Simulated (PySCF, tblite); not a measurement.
**GeH₅NSSi, a cluster model of a defect: infrared bands, NMR shifts, core binding energies and electronic excitations**

Wanted: the infrared bands, NMR shifts, core binding energies and electronic excitations for `[NH2][Ge][S][SiH3]`. It is drawn as: twofold Ge.

Computed with tblite 0.8.0 and PySCF 2.14.0; each step states its level. No surroundings beyond the atoms listed, unless a continuum is named. Atoms count from 0, parts from 1.

### 1 Starting point

9 atoms, charge 0, multiplicity 1; geometry: distance geometry start.

### 2 Relaxing the cluster with GFN2-xTB

The job: settings as JSON, then the geometry in Å.

```
{"job": {"kind": "relax", "xc": "GFN2-xTB", "basis": "xTB"}, "charge": 0, "multiplicity": 1}
Ge    -1.127420     1.333641     0.229096
S      0.761141     1.086258    -0.900862
Si     1.939378    -0.372876     0.144941
N     -2.510868     0.328257    -0.432336
H      1.367822    -0.651435     1.448151
H      3.289225     0.175651     0.338278
H      1.909311    -1.573098    -0.732843
H     -3.328612     0.279509     0.241364
H     -2.244719    -0.646136    -0.696111
```

Method: GFN2-xTB geometry optimisation, gas phase.

Launch:

```
$ OMP_NUM_THREADS=1 python cluster_run.py task.json out
```

One launch serves the whole session: the jobs run in the order shown.

What it wrote:

```text
step      E/eV     max force
  0    -338.60328    1.993
  1    -338.74508    1.282
  2    -338.80915    1.072
  3    -338.85841    0.960
  4    -338.89605    0.642
  5    -338.92124    0.693
  6    -338.95772    0.832
  7    -338.99164    0.751
  8    -339.01239    0.362
  9    -339.02107    0.341
 10    -339.03233    0.270
 11    -339.03880    0.283
 12    -339.04419    0.179
 13    -339.04655    0.165
 14    -339.04957    0.199
 15    -339.05430    0.295
 16    -339.06268    0.346
 17    -339.07003    0.297
 18    -339.07723    0.221
 19    -339.08176    0.222
 20    -339.08463    0.171
 21    -339.08659    0.098
 22    -339.08770    0.119
 23    -339.08903    0.125
 24    -339.09066    0.159
 25    -339.09184    0.105
 26    -339.09240    0.069
 27    -339.09271    0.073
 28    -339.09310    0.086
 29    -339.09395    0.131
 30    -339.09564    0.162
 31    -339.09817    0.140
 32    -339.10054    0.178
 33    -339.10155    0.066
 34    -339.10202    0.110
 35    -339.10229    0.046
 36    -339.10245    0.043
 37    -339.10255    0.049
 38    -339.10273    0.049
 39    -339.10297    0.038
 40    -339.10314    0.033
 41    -339.10322    0.025
 42    -339.10327    0.023
 43    -339.10333    0.031
 44    -339.10344    0.032
 45    -339.10359    0.041
 46    -339.10377    0.041
 47    -339.10394    0.038
 48    -339.10407    0.039
 49    -339.10419    0.041
 50    -339.10432    0.048
 51    -339.10459    0.062
 52    -339.10523    0.089
 53    -339.10697    0.158
 54    -339.10985    0.329
 55    -339.11295    0.301
 56    -339.11911    0.203
 57    -339.12277    0.377
 58    -339.11975    0.505
 59    -339.13309    0.249
 60    -339.13636    0.289
 61    -339.14329    0.217
 62    -339.15327    0.323
 63    -339.16304    0.350
 64    -339.14441    1.394
 65    -339.16301    0.688
 66    -339.16413    0.748
 67    -339.17650    0.129
 68    -339.17843    0.338
 69    -339.18076    0.153
 70    -339.18423    0.184
 71    -339.18825    0.218
 72    -339.19164    0.162
 73    -339.19377    0.160
 74    -339.19771    0.171
 75    -339.20048    0.126
 76    -339.20239    0.193
 77    -339.20387    0.142
 78    -339.20508    0.071
 79    -339.20552    0.078
 80    -339.20600    0.050
 81    -339.20650    0.049
 82    -339.20706    0.051
 83    -339.20744    0.040
 84    -339.20768    0.039
 85    -339.20785    0.043
 86    -339.20798    0.047
 87    -339.20808    0.049
 88    -339.20823    0.050
 89    -339.20845    0.038
 90    -339.20873    0.031
 91    -339.20896    0.027
 92    -339.20905    0.016
 93    -339.20907    0.019
 94    -339.20910    0.017
 95    -339.20913    0.021
 96    -339.20917    0.026
 97    -339.20922    0.023
 98    -339.20927    0.023
 99    -339.20931    0.018
100    -339.20933    0.010
101    -339.20934    0.005
```

Along the way:

```csv
step,energy from step 0 (eV),largest force (eV/Å)
0,0.0000,1.9929
4,-0.2928,0.6416
8,-0.4091,0.3624
12,-0.4409,0.1783
16,-0.4594,0.3454
20,-0.4814,0.1713
24,-0.4874,0.1592
28,-0.4898,0.0864
32,-0.4973,0.1778
36,-0.4992,0.0429
40,-0.4999,0.0324
44,-0.5002,0.0323
48,-0.5008,0.0392
52,-0.5020,0.0888
56,-0.5158,0.2028
60,-0.5331,0.2884
64,-0.5411,1.3934
68,-0.5752,0.3379
72,-0.5884,0.1617
76,-0.5991,0.1927
80,-0.6027,0.0497
84,-0.6044,0.0389
88,-0.6050,0.0498
92,-0.6058,0.0155
96,-0.6059,0.0260
100,-0.6061,0.0105
101,-0.6061,0.0057
```

Distances of close pairs at the start and the end, largest changes first:

```csv
bond,before (Å),after (Å),change (Å)
Ge0–S1,2.215,2.278,+0.063
N3–H7,1.061,1.009,-0.052
N3–H8,1.044,1.010,-0.034
Si2–H6,1.487,1.457,-0.031
Ge0–N3,1.834,1.804,-0.029
Si2–H4,1.450,1.465,+0.015
Si2–H5,1.470,1.457,-0.013
S1–Si2,2.147,2.136,-0.011
```

### 3 Infrared spectrum: GFN2-xTB

The job: settings as JSON, then the geometry in Å.

```
{"job": {"kind": "ir", "xc": "GFN2-xTB", "basis": "xTB"}, "charge": 0, "multiplicity": 1}
Ge    -1.230505     0.209181     0.845730
S      0.302946    -0.038705    -0.820714
Si     2.128210    -0.408436     0.225300
N     -2.608035     0.500732    -0.282379
H      1.860097    -0.432406     1.665433
H      3.035963     0.678962    -0.115693
H      2.613655    -1.702431    -0.234987
H     -3.557409     0.678847     0.007570
H     -2.544922     0.514256    -1.290259
```

Level: GFN2-xTB harmonic vibrations, gas phase.

What it wrote:

```text
mode    cm-1     km/mol
  1      22.0      1.45
  2      46.0      2.67
  3      89.7      1.66
  4     184.1      0.93
  5     336.1     68.25
  6     378.5     16.96
  7     437.7    149.80
  8     524.4     85.78
  9     547.8     68.53
 10     550.4     64.49
 11     596.9    129.83
 12     638.5     88.72
 13     766.0    138.90
 14     768.1    153.13
 15     778.6    600.67
 16    1464.5     33.76
 17    2223.8    210.71
 18    2309.4    288.90
 19    2314.3    159.27
 20    3426.1      2.50
 21    3466.4      2.49
```

The strongest bands and the atoms that carry them:

```csv
cm⁻¹,km/mol,atoms
438,149.8,"H8 74 %, N3 17 %"
768,153.1,"H4 60 %, H5 23 %, H6 14 %"
779,600.7,"H4 33 %, H5 30 %, H6 29 %"
2224,210.7,H4 96 %
2309,288.9,"H5 76 %, H6 20 %"
2314,159.3,"H6 77 %, H5 21 %"
```

### 4 Shielding tensors: PBE0/pcSseg-1

Same as in step 3 but for these lines:

```diff
@@ -1,2 +1,2 @@
-{"job": {"kind": "ir", "xc": "GFN2-xTB", "basis": "xTB"}, "charge": 0, "multiplicity": 1}
+{"job": {"kind": "nmr", "xc": "PBE0", "basis": "pcSseg-1"}, "charge": 0, "multiplicity": 1}
 Ge    -1.230505     0.209181     0.845730
```

With the program's defaults for keys left out, this is: GIAO PBE0/pcSseg-1 NMR shielding, non-relativistic, gas phase.

What it wrote:

```text
coarse grid: 37624 points
cycle   1  E = -2821.5755287617  dE = -5.700e-01  |g| = 9.224e-01  |ddm| = 2.861e+00
cycle   2  E = -2821.4232312977  dE =  1.523e-01  |g| = 1.186e+00  |ddm| = 1.425e+00
cycle   3  E = -2821.6528521398  dE = -2.296e-01  |g| = 2.226e-01  |ddm| = 1.047e+00
cycle   4  E = -2821.6645024444  dE = -1.165e-02  |g| = 7.121e-02  |ddm| = 2.152e-01
cycle   5  E = -2821.6653154726  dE = -8.130e-04  |g| = 1.778e-02  |ddm| = 6.995e-02
cycle   6  E = -2821.6654098552  dE = -9.438e-05  |g| = 4.412e-03  |ddm| = 2.834e-02
cycle   7  E = -2821.6654155782  dE = -5.723e-06  |g| = 7.586e-04  |ddm| = 6.291e-03
final grid: 74568 points
cycle   8  E = -2821.6654128428  dE = -1.316e-08  |g| = 7.825e-04  |ddm| = 1.882e-03
cycle   9  E = -2821.6654127423  dE =  1.005e-07  |g| = 1.063e-03  |ddm| = 1.872e-03
cycle  10  E = -2821.6654129744  dE = -2.321e-07  |g| = 1.733e-04  |ddm| = 1.005e-03
cycle  11  E = -2821.6654129808  dE = -6.444e-09  |g| = 2.931e-05  |ddm| = 1.503e-04
cycle  12  E = -2821.6654129810  dE = -1.892e-10  |g| = 2.954e-06  |ddm| = 2.523e-05
converged SCF energy = -2821.6654129810

GIAO shielding tensors (ppm)
atom      isotropic    diamagn.    paramagn.     s11        s22        s33       span
  0 Ge     850.911    2755.668   -1904.757    127.223   1134.453   1291.057   1163.834
  1 S      519.606    1060.820    -541.214     10.799    705.942    842.076    831.278
  2 Si     408.274     878.870    -470.596    376.534    392.734    455.555     79.021
  3 N      112.982     321.872    -208.890    -63.428    198.224    204.150    267.578
  4 H       26.631      28.538      -1.907     23.289     25.697     30.906      7.617
  5 H       26.810      28.406      -1.596     22.571     24.837     33.022     10.451
  6 H       26.801      28.407      -1.606     22.584     24.823     32.995     10.411
  7 H       26.417      30.289      -3.872     21.878     23.209     34.164     12.286
  8 H       26.257      32.835      -6.578     20.978     22.175     35.617     14.638
```

Wall time 32 s (1 thread of Intel Xeon at 2.50GHz, shared host); peak memory 0.62 GiB.

Shifts follow as δ = σ(reference) − σ, with reference shieldings (ppm) from runs at the same level and on the same kind of geometry: ¹H TMS 31.72, ²⁹Si TMS 349.2, ¹⁵N NH3 267.7, ³³S CS2 504, ⁷³Ge GeMe4 1331. The references are single molecules in the gas phase, so shifts against H2O, NH3, PH3, H3PO4 or CFCl3 are not on the usual liquid scales and can be off by tens of ppm. Atoms listed in one row are averaged.

```csv
atoms,environment,σ (ppm),δ (ppm)
H8,hydrogen on a nitrogen bonded to Ge,26.26,5.46
H7,hydrogen on a nitrogen bonded to Ge,26.42,5.30
H4,hydrogen on a silicon bonded to S,26.63,5.09
"H5, H6",hydrogen on a silicon bonded to S,26.81,4.91
Ge0,"germanium bonded to N, S",851,480
S1,"sulfur bonded to Ge, Si",520,-16
Si2,"silicon bonded to S, 3 H",408.3,-59.1
N3,"nitrogen bonded to Ge, 2 H",113.0,154.7
```

Charges from the same density, by scheme (e):

```csv
atoms,Mulliken,IAO,Hirshfeld,ESP fit
Ge0,0.48,0.43,0.24,0.13
S1,-0.51,-0.43,-0.22,-0.36
Si2,0.49,0.56,0.28,0.58
N3,-0.65,-0.73,-0.30,-0.52
```

Mayer bond orders: Ge0–S1 1.05, S1–Si2 0.95, Ge0–N3 1.10.

### 5 Core holes by ΔSCF: SCAN, X2C

Same as in step 4 but for these lines:

```diff
@@ -1,2 +1,2 @@
-{"job": {"kind": "nmr", "xc": "PBE0", "basis": "pcSseg-1"}, "charge": 0, "multiplicity": 1}
+{"job": {"kind": "xps", "holes": 4}, "charge": 0, "multiplicity": 1}
 Ge    -1.230505     0.209181     0.845730
```

Method: delta-SCF UKS SCAN, pcX-2 on the ionised atom, pcseg-1 elsewhere, spin-free X2C.

What it wrote:

```text
ground state, core basis on atom 1 (S), 144 functions
  cycle   1  E = -2841.06609630  |g| = 5.11e-01
  cycle   2  E = -2840.76080486  |g| = 1.14e+00
  cycle   3  E = -2841.12325687  |g| = 1.53e-01
  cycle   4  E = -2841.12891120  |g| = 9.88e-02
  cycle   5  E = -2841.13160360  |g| = 2.18e-02
  cycle   6  E = -2841.13175986  |g| = 6.73e-03
  cycle   7  E = -2841.13177303  |g| = 1.57e-03
  cycle   8  E = -2841.13177182  |g| = 6.38e-04
  cycle   9  E = -2841.13177632  |g| = 1.55e-04
  E(ground) = -2841.29831013 Eh
hole in S 2p of atom 1
  cycle   1  E = -2834.47133177  |g| = 1.53e+00
  cycle   2  E = -2834.23652822  |g| = 1.37e+00
  cycle   3  E = -2834.83717457  |g| = 4.07e-01
  cycle   4  E = -2834.89230945  |g| = 2.91e-01
  cycle   5  E = -2834.92725228  |g| = 1.36e-01
  cycle   6  E = -2834.93857209  |g| = 1.90e-02
  cycle   7  E = -2834.93877040  |g| = 8.44e-03
  cycle   8  E = -2834.93880702  |g| = 1.97e-03
  cycle   9  E = -2834.93880882  |g| = 7.34e-04
  cycle  10  E = -2834.93881183  |g| = 3.02e-04
  E(ion) = -2835.11227953 Eh   <S^2> = 0.7541   hole on atom = 1.001   binding energy = 168.330 eV
  2p3/2 = 167.991 eV   2p1/2 = 169.221 eV
ground state, core basis on atom 2 (Si), 144 functions
  cycle   1  E = -2841.08028550  |g| = 2.88e-01
  cycle   2  E = -2841.07976602  |g| = 5.61e-02
  cycle   3  E = -2841.07761297  |g| = 9.09e-02
  cycle   4  E = -2841.08053329  |g| = 1.55e-02
  cycle   5  E = -2841.08058538  |g| = 5.66e-03
  cycle   6  E = -2841.08059795  |g| = 6.57e-04
  cycle   7  E = -2841.08059761  |g| = 2.12e-04
  E(ground) = -2841.21926688 Eh
hole in Si 2p of atom 2
  cycle   1  E = -2836.80009565  |g| = 1.23e+00
  cycle   2  E = -2834.32456044  |g| = 1.89e+00
  cycle   3  E = -2836.30124774  |g| = 1.12e+00
  cycle   4  E = -2837.07315382  |g| = 2.66e-01
  cycle   5  E = -2837.06919309  |g| = 2.89e-01
  cycle   6  E = -2837.12871286  |g| = 3.98e-02
  cycle   7  E = -2837.12969594  |g| = 1.88e-02
  cycle   8  E = -2837.12984955  |g| = 8.80e-03
  cycle   9  E = -2837.12990108  |g| = 1.42e-03
  cycle  10  E = -2837.12990048  |g| = 5.53e-04
  cycle  11  E = -2837.12990174  |g| = 1.57e-04
  E(ion) = -2837.28114280 Eh   <S^2> = 0.7526   hole on atom = 1.002   binding energy = 107.162 eV
  2p3/2 = 106.922 eV   2p1/2 = 107.546 eV
ground state, core basis on atom 3 (N), 133 functions
  cycle   1  E = -2841.00220548  |g| = 7.40e-02
  cycle   2  E = -2841.00220943  |g| = 1.97e-02
  cycle   3  E = -2841.00205035  |g| = 3.21e-02
  cycle   4  E = -2841.00231350  |g| = 6.29e-03
  cycle   5  E = -2841.00232441  |g| = 1.57e-03
  cycle   6  E = -2841.00232357  |g| = 3.40e-04
  E(ground) = -2841.18055437 Eh
hole in N 1s of atom 3
  cycle   1  E = -2825.41223848  |g| = 1.87e+00
  cycle   2  E = -2824.29640675  |g| = 2.25e+00
  cycle   3  E = -2825.91782354  |g| = 5.64e-01
  cycle   4  E = -2825.51257155  |g| = 8.61e-01
  cycle   5  E = -2826.13288810  |g| = 8.64e-02
  cycle   6  E = -2826.13671865  |g| = 4.76e-02
  cycle   7  E = -2826.13839398  |g| = 1.07e-02
  cycle   8  E = -2826.13849510  |g| = 2.39e-03
  cycle   9  E = -2826.13850172  |g| = 1.11e-03
  cycle  10  E = -2826.13850077  |g| = 5.51e-04
  cycle  11  E = -2826.13850230  |g| = 1.18e-04
  E(ion) = -2826.31611262 Eh   <S^2> = 0.7664   hole on atom = 1.000   binding energy = 404.482 eV
```

It took 42 s on 1 thread of Intel Xeon at 2.50GHz, shared host; peak memory 0.44 GiB.

Binding energies by hole, beside the orbital energy of the ground state; the difference holds orbital relaxation and, for a density functional, its self-interaction error:

```csv
hole,stands for,environment,ΔSCF (eV; 2p as the shell's mean),−ε (eV),⟨S²⟩
S2p on S1,S1,"sulfur bonded to Ge, Si",168.40,157.5,0.754
Si2p on Si2,Si2,"silicon bonded to S, 3 H",107.13,96.5,0.753
N1s on N3,N3,"nitrogen bonded to Ge, 2 H",404.48,386.1,0.766
```

With the spin-orbit splitting: S1 2p3/2 167.99, 2p1/2 169.22 eV; Si2 2p3/2 106.92, 2p1/2 107.55 eV. The table gives each 2p level as the mean over the whole 2p shell (two parts 2p3/2, one part 2p1/2), which differs a little from the single hole in the log.

[end of part 1 of 2]
